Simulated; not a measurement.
# Alloy of ZnGeP2 and ZnSiP2 (14 of 16 Ge sites exchanged), 64 atoms

Aim: relax the alloy cell and compare the gap by PBEsol and HSE06.

Program: an electronic-structure code, PAW, plane waves. These are calculated values, not measurements.

## (1) The system as built

64 atoms (16 Zn, 14 Si, 32 P, 2 Ge); a = 10.722 Å, b = 10.722 Å, c = 10.477 Å, α = 90.00°, β = 90.00°, γ = 90.00°. All atoms were shaken off their sites by about 0.02 Å along each axis.

Steps to follow: (2) PBEsol cell relaxation at the single k point (¼, ¼, ¼), on 7 threads of Arm Neoverse-V2; (3) HSE06 single point at the Γ point alone, on 7 threads of Arm Neoverse-V2.

## (2) PBEsol relaxation of the cell and the positions

in.yaml

```yaml
crystal:
  lattice:
    - [10.721865, -0.000057, -0.000016]
    - [-0.000057, 10.721865, -0.000016]
    - [-0.000016, -0.000016, 10.476783]
  atoms:
    - { symbol: Zn, position: [0.997542, 0.996628, 0.998713] }
    - { symbol: Zn, position: [0.997337, 0.496877, 0.999703] }
    - { symbol: Zn, position: [0.501105, 0.999139, 0.999856] }
    - { symbol: Zn, position: [0.499487, 0.503344, 0.998378] }
    - { symbol: Zn, position: [0.997137, 0.249068, 0.252141] }
    - { symbol: Zn, position: [0.999910, 0.748974, 0.252130] }
    - { symbol: Zn, position: [0.500790, 0.248360, 0.249564] }
    - { symbol: Zn, position: [0.502210, 0.749670, 0.252598] }
    - { symbol: Zn, position: [0.248266, 0.999180, 0.748197] }
    - { symbol: Zn, position: [0.249152, 0.499042, 0.751441] }
    - { symbol: Zn, position: [0.748212, 0.003191, 0.752186] }
    - { symbol: Zn, position: [0.748081, 0.501045, 0.748865] }
    - { symbol: Zn, position: [0.249147, 0.247833, 0.497234] }
    - { symbol: Zn, position: [0.250311, 0.751244, 0.499872] }
    - { symbol: Zn, position: [0.747710, 0.250474, 0.500679] }
    - { symbol: Zn, position: [0.751770, 0.748780, 0.501224] }
    - { symbol: Si, position: [0.996305, 0.999203, 0.500929] }
    - { symbol: Si, position: [0.999418, 0.498957, 0.497936] }
    - { symbol: Si, position: [0.502672, 0.003482, 0.502255] }
    - { symbol: Si, position: [0.497825, 0.501114, 0.499205] }
    - { symbol: Si, position: [0.250072, 0.000460, 0.250789] }
    - { symbol: Si, position: [0.251776, 0.500271, 0.249981] }
    - { symbol: Si, position: [0.754138, 0.999294, 0.249195] }
    - { symbol: Si, position: [0.749249, 0.498867, 0.248020] }
    - { symbol: Si, position: [0.248744, 0.750130, 0.997781] }
    - { symbol: Si, position: [0.751579, 0.747368, 0.000570] }
    - { symbol: Si, position: [0.998603, 0.250700, 0.751440] }
    - { symbol: Si, position: [0.999808, 0.749806, 0.747586] }
    - { symbol: Si, position: [0.500596, 0.248840, 0.750495] }
    - { symbol: Si, position: [0.499259, 0.751669, 0.748243] }
    - { symbol: P, position: [0.133176, 0.126119, 0.123754] }
    - { symbol: P, position: [0.134872, 0.626030, 0.124958] }
    - { symbol: P, position: [0.634282, 0.127155, 0.124899] }
    - { symbol: P, position: [0.632959, 0.623957, 0.124802] }
    - { symbol: P, position: [0.120181, 0.124347, 0.626173] }
    - { symbol: P, position: [0.116223, 0.626762, 0.626082] }
    - { symbol: P, position: [0.618662, 0.126438, 0.623034] }
    - { symbol: P, position: [0.614889, 0.626858, 0.625128] }
    - { symbol: P, position: [0.369753, 0.375810, 0.126682] }
    - { symbol: P, position: [0.368584, 0.875140, 0.126156] }
    - { symbol: P, position: [0.869158, 0.375558, 0.127431] }
    - { symbol: P, position: [0.867892, 0.877781, 0.126260] }
    - { symbol: P, position: [0.373418, 0.118244, 0.373486] }
    - { symbol: P, position: [0.373448, 0.619331, 0.374642] }
    - { symbol: P, position: [0.872488, 0.119568, 0.377093] }
    - { symbol: P, position: [0.870752, 0.619492, 0.374643] }
    - { symbol: P, position: [0.124618, 0.380495, 0.375609] }
    - { symbol: P, position: [0.121414, 0.879776, 0.377684] }
    - { symbol: P, position: [0.626283, 0.381276, 0.371824] }
    - { symbol: P, position: [0.629210, 0.880568, 0.374991] }
    - { symbol: P, position: [0.124151, 0.366291, 0.872497] }
    - { symbol: P, position: [0.126734, 0.868303, 0.874422] }
    - { symbol: P, position: [0.627114, 0.370294, 0.875947] }
    - { symbol: P, position: [0.622512, 0.869862, 0.873431] }
    - { symbol: P, position: [0.380411, 0.372521, 0.623184] }
    - { symbol: P, position: [0.381532, 0.871654, 0.623293] }
    - { symbol: P, position: [0.880745, 0.373023, 0.626317] }
    - { symbol: P, position: [0.883328, 0.875287, 0.623608] }
    - { symbol: P, position: [0.375720, 0.131492, 0.873020] }
    - { symbol: P, position: [0.376440, 0.630462, 0.871943] }
    - { symbol: P, position: [0.873218, 0.133120, 0.875988] }
    - { symbol: P, position: [0.872678, 0.633197, 0.874572] }
    - { symbol: Ge, position: [0.250776, 0.250443, 0.997315] }
    - { symbol: Ge, position: [0.752972, 0.251903, 0.999723] }
  symmetry: { detect: false }
kpoints:
  mp_grid: { grid: [1, 1, 1], shift: [0.25, 0.25, 0.25] }
hamiltonian:
  xc: pbesol
scf:
  occupations: { method: fermi_dirac, width: 0.01 }
relax:
  f_tol: 0.03
  max_steps: 80
  escape_saddle: false
  adjacent_minimum: "off"
  cell: { fix: [alpha, beta, gamma] }
output:
  forces: true
  eigenvalues: true
  populations: true
```

The log of this run was not kept. Its report gave:

```tsv
item	value
plane waves	23535
k points	1
bands	282
electrons	436
SCF iterations of the last step	5
free energy (eV)	-93403.1637
E at zero smearing (eV)	-93403.1637
Fermi energy (eV)	7.650
largest force (eV/Å)	0.025 on atom 51
pressure (GPa)	0.00
```

Wall time 97 s (7 threads of Arm Neoverse-V2, shared host); peak memory 2.3 GiB.

The walk (solves on a freshly chosen basis count as rows, and their energies jump a little):

```tsv
accepted step	energy change (eV)	largest force component (eV/Å)	SCF cycles	pressure (GPa)
1	0.000	0.863	10	0.20
2	-0.522	0.328	7	0.03
3	-0.598	0.041	11	0.03
4	-0.600	0.031	6	0.00
5	-0.601	0.022	6	0.00
6	-0.601	0.022	5	0.00
```

Largest shifts, less the median shift:

```tsv
atom	shift (Å)	dx	dy	dz
P33	0.088	-0.062	-0.055	0.029
P61	0.086	0.042	-0.046	-0.059
P53	0.085	-0.066	0.007	-0.053
P31	0.077	-0.050	-0.042	0.040
P51	0.064	-0.035	0.050	-0.016
Zn11	0.061	0.008	-0.047	-0.037
Si19	0.058	-0.030	-0.037	-0.032
Zn2	0.055	0.014	0.053	0.003
```

|  | before | after | change |
| --- | --- | --- | --- |
| a (Å) | 10.722 | 10.724 | +0.02 % |
| b (Å) | 10.722 | 10.726 | +0.04 % |
| c (Å) | 10.477 | 10.476 | -0.01 % |
| volume (Å³/atom) | 18.819 | 18.828 | +0.05 % |

Bonds in the relaxed cell, counted within a distance cut:

```tsv
pair	count	mean (Å)	spread (Å)	least	most
Ge–P	8	2.324	0.003	2.320	2.327
P–Si	56	2.256	0.004	2.246	2.262
P–Zn	64	2.346	0.004	2.337	2.354
```

Top filled level 6.779 eV, lowest empty level 8.522 eV: 1.74 eV apart at the single k point (¼, ¼, ¼).

## (3) HSE06 single point

in.yaml

```yaml
crystal:
  lattice:
    - [10.723685, -0.000057, -0.000016]
    - [-0.000057, 10.726389, -0.000016]
    - [-0.000016, -0.000016, 10.475537]
  atoms:
    - { symbol: Zn, position: [0.999514, 0.998867, 0.000068] }
    - { symbol: Zn, position: [0.998958, 0.501692, 0.000288] }
    - { symbol: Zn, position: [0.499532, 0.998876, 0.999970] }
    - { symbol: Zn, position: [0.499107, 0.501767, 0.000158] }
    - { symbol: Zn, position: [0.000326, 0.249061, 0.253579] }
    - { symbol: Zn, position: [0.000198, 0.749367, 0.249955] }
    - { symbol: Zn, position: [0.500335, 0.249105, 0.253446] }
    - { symbol: Zn, position: [0.500177, 0.749471, 0.249895] }
    - { symbol: Zn, position: [0.249293, 0.998758, 0.749067] }
    - { symbol: Zn, position: [0.249975, 0.500274, 0.748830] }
    - { symbol: Zn, position: [0.749263, 0.998675, 0.748961] }
    - { symbol: Zn, position: [0.749989, 0.500274, 0.748764] }
    - { symbol: Zn, position: [0.249418, 0.250339, 0.499883] }
    - { symbol: Zn, position: [0.249362, 0.750543, 0.500935] }
    - { symbol: Zn, position: [0.749433, 0.250363, 0.499910] }
    - { symbol: Zn, position: [0.749400, 0.750410, 0.500882] }
    - { symbol: Si, position: [0.000180, 0.999854, 0.499445] }
    - { symbol: Si, position: [0.000202, 0.500733, 0.499567] }
    - { symbol: Si, position: [0.500157, 0.999903, 0.499463] }
    - { symbol: Si, position: [0.500237, 0.500740, 0.499559] }
    - { symbol: Si, position: [0.249619, 0.999350, 0.250277] }
    - { symbol: Si, position: [0.250571, 0.501901, 0.250691] }
    - { symbol: Si, position: [0.749630, 0.999208, 0.250297] }
    - { symbol: Si, position: [0.750602, 0.501745, 0.250631] }
    - { symbol: Si, position: [0.250361, 0.750484, 0.999326] }
    - { symbol: Si, position: [0.750365, 0.750340, 0.999352] }
    - { symbol: Si, position: [0.000077, 0.250000, 0.747566] }
    - { symbol: Si, position: [0.999940, 0.750307, 0.749530] }
    - { symbol: Si, position: [0.500055, 0.250107, 0.747531] }
    - { symbol: Si, position: [0.499972, 0.750367, 0.749566] }
    - { symbol: P, position: [0.128758, 0.122108, 0.127864] }
    - { symbol: P, position: [0.132750, 0.625221, 0.124219] }
    - { symbol: P, position: [0.628771, 0.121963, 0.127928] }
    - { symbol: P, position: [0.632760, 0.625159, 0.124332] }
    - { symbol: P, position: [0.117903, 0.124391, 0.623704] }
    - { symbol: P, position: [0.117159, 0.625032, 0.624561] }
    - { symbol: P, position: [0.617877, 0.124431, 0.623697] }
    - { symbol: P, position: [0.617105, 0.625067, 0.624600] }
    - { symbol: P, position: [0.371750, 0.377979, 0.129743] }
    - { symbol: P, position: [0.367229, 0.874276, 0.124918] }
    - { symbol: P, position: [0.871731, 0.377777, 0.129760] }
    - { symbol: P, position: [0.867250, 0.874177, 0.124948] }
    - { symbol: P, position: [0.373587, 0.116772, 0.375576] }
    - { symbol: P, position: [0.374533, 0.618964, 0.375713] }
    - { symbol: P, position: [0.873554, 0.116728, 0.375602] }
    - { symbol: P, position: [0.874540, 0.618846, 0.375687] }
    - { symbol: P, position: [0.125492, 0.383300, 0.375095] }
    - { symbol: P, position: [0.124634, 0.881441, 0.374912] }
    - { symbol: P, position: [0.625444, 0.383294, 0.375130] }
    - { symbol: P, position: [0.624595, 0.881404, 0.375043] }
    - { symbol: P, position: [0.121153, 0.370886, 0.871221] }
    - { symbol: P, position: [0.124393, 0.867344, 0.874708] }
    - { symbol: P, position: [0.621218, 0.370837, 0.871159] }
    - { symbol: P, position: [0.624466, 0.867278, 0.874797] }
    - { symbol: P, position: [0.381863, 0.375185, 0.623584] }
    - { symbol: P, position: [0.382419, 0.874757, 0.624426] }
    - { symbol: P, position: [0.881939, 0.375135, 0.623608] }
    - { symbol: P, position: [0.882457, 0.874682, 0.624363] }
    - { symbol: P, position: [0.377497, 0.128864, 0.870639] }
    - { symbol: P, position: [0.374334, 0.632505, 0.874125] }
    - { symbol: P, position: [0.877450, 0.128773, 0.870619] }
    - { symbol: P, position: [0.874367, 0.632449, 0.874097] }
    - { symbol: Ge, position: [0.250796, 0.250872, 0.000001] }
    - { symbol: Ge, position: [0.750783, 0.250788, 0.000025] }
kpoints:
  mp_grid: { grid: [1, 1, 1] }
hamiltonian:
  xc: hse06
scf:
  occupations: { method: fermi_dirac, width: 0.01 }
output:
  forces: true
  eigenvalues: true
  populations: true
  eigenstates: { kpoints: [[0, 0, 0]], e_range: [-6.0, 6.0], localisation: true }
```

From the report of the run (the log itself wasn't saved):

```tsv
item	value
plane waves	23535
k points	1
bands	282
electrons	436
SCF iterations	23
outer exchange loops	3
free energy (eV)	-94818.5086
E at zero smearing (eV)	-94818.5086
Fermi energy (eV)	7.614
largest force (eV/Å)	0.512 on atom 59
```

Run time: 4.7 min. Hardware: 7 threads of Arm Neoverse-V2, shared host; peak memory 6.3 GiB.

Spacing of the frontier levels at the Γ point alone: 1.97 eV (6.627 to 8.601 eV).

Frontier states and how far they spread:

```tsv
level (eV)	spin	filling	atoms sharing it	main element	its share	largest atom
-0.11	both	2.00	53.8	P	0.71	–
-0.11	both	2.00	53.8	P	0.72	–
0.00	both	2.00	52.6	P	0.73	–
1.97	both	0.00	59.4	P	0.39	–
2.16	both	0.00	59.1	P	0.40	–
2.16	both	0.00	59.4	P	0.40	–
2.24	both	0.00	51.9	P	0.57	–
2.46	both	0.00	60.2	P	0.56	–
```

The largest force by HSE06 is 0.51 eV/Å, on P59: the geometry is not this level's minimum.

## (4) Results

```
             level                     time   k points  top filled to lowest empty (eV)
PBEsol, relaxation     97 s (7 CPU threads)  (¼, ¼, ¼)                             1.74
             HSE06  4.7 min (7 CPU threads)          Γ                             1.97
```

| quantity | value |
| --- | --- |
| relaxation | 6 recorded steps, 0.60 eV gained |
| largest shift | 0.09 Å (P33 and others alike) |
| relaxed cell | a = 10.724 Å, b = 10.726 Å, c = 10.476 Å, α = 90.00°, β = 90.00°, γ = 90.00° |
| mean bonds | Ge–P 2.324, P–Si 2.256, P–Zn 2.346 Å |

Relaxation gains 0.60 eV, with shifts up to 0.09 Å (P33 and others alike), while the volume changes by +0.0 %. The mean lengths of the listed bonds run from P–Si 2.26 Å to P–Zn 2.35 Å. Rows on different k points differ by sampling as well as by level. Spin–orbit coupling is left out, which matters for the band edges of the heavier elements here. With one k point the spacing samples only the states that fold onto it, so it can exceed the gap over the zone.
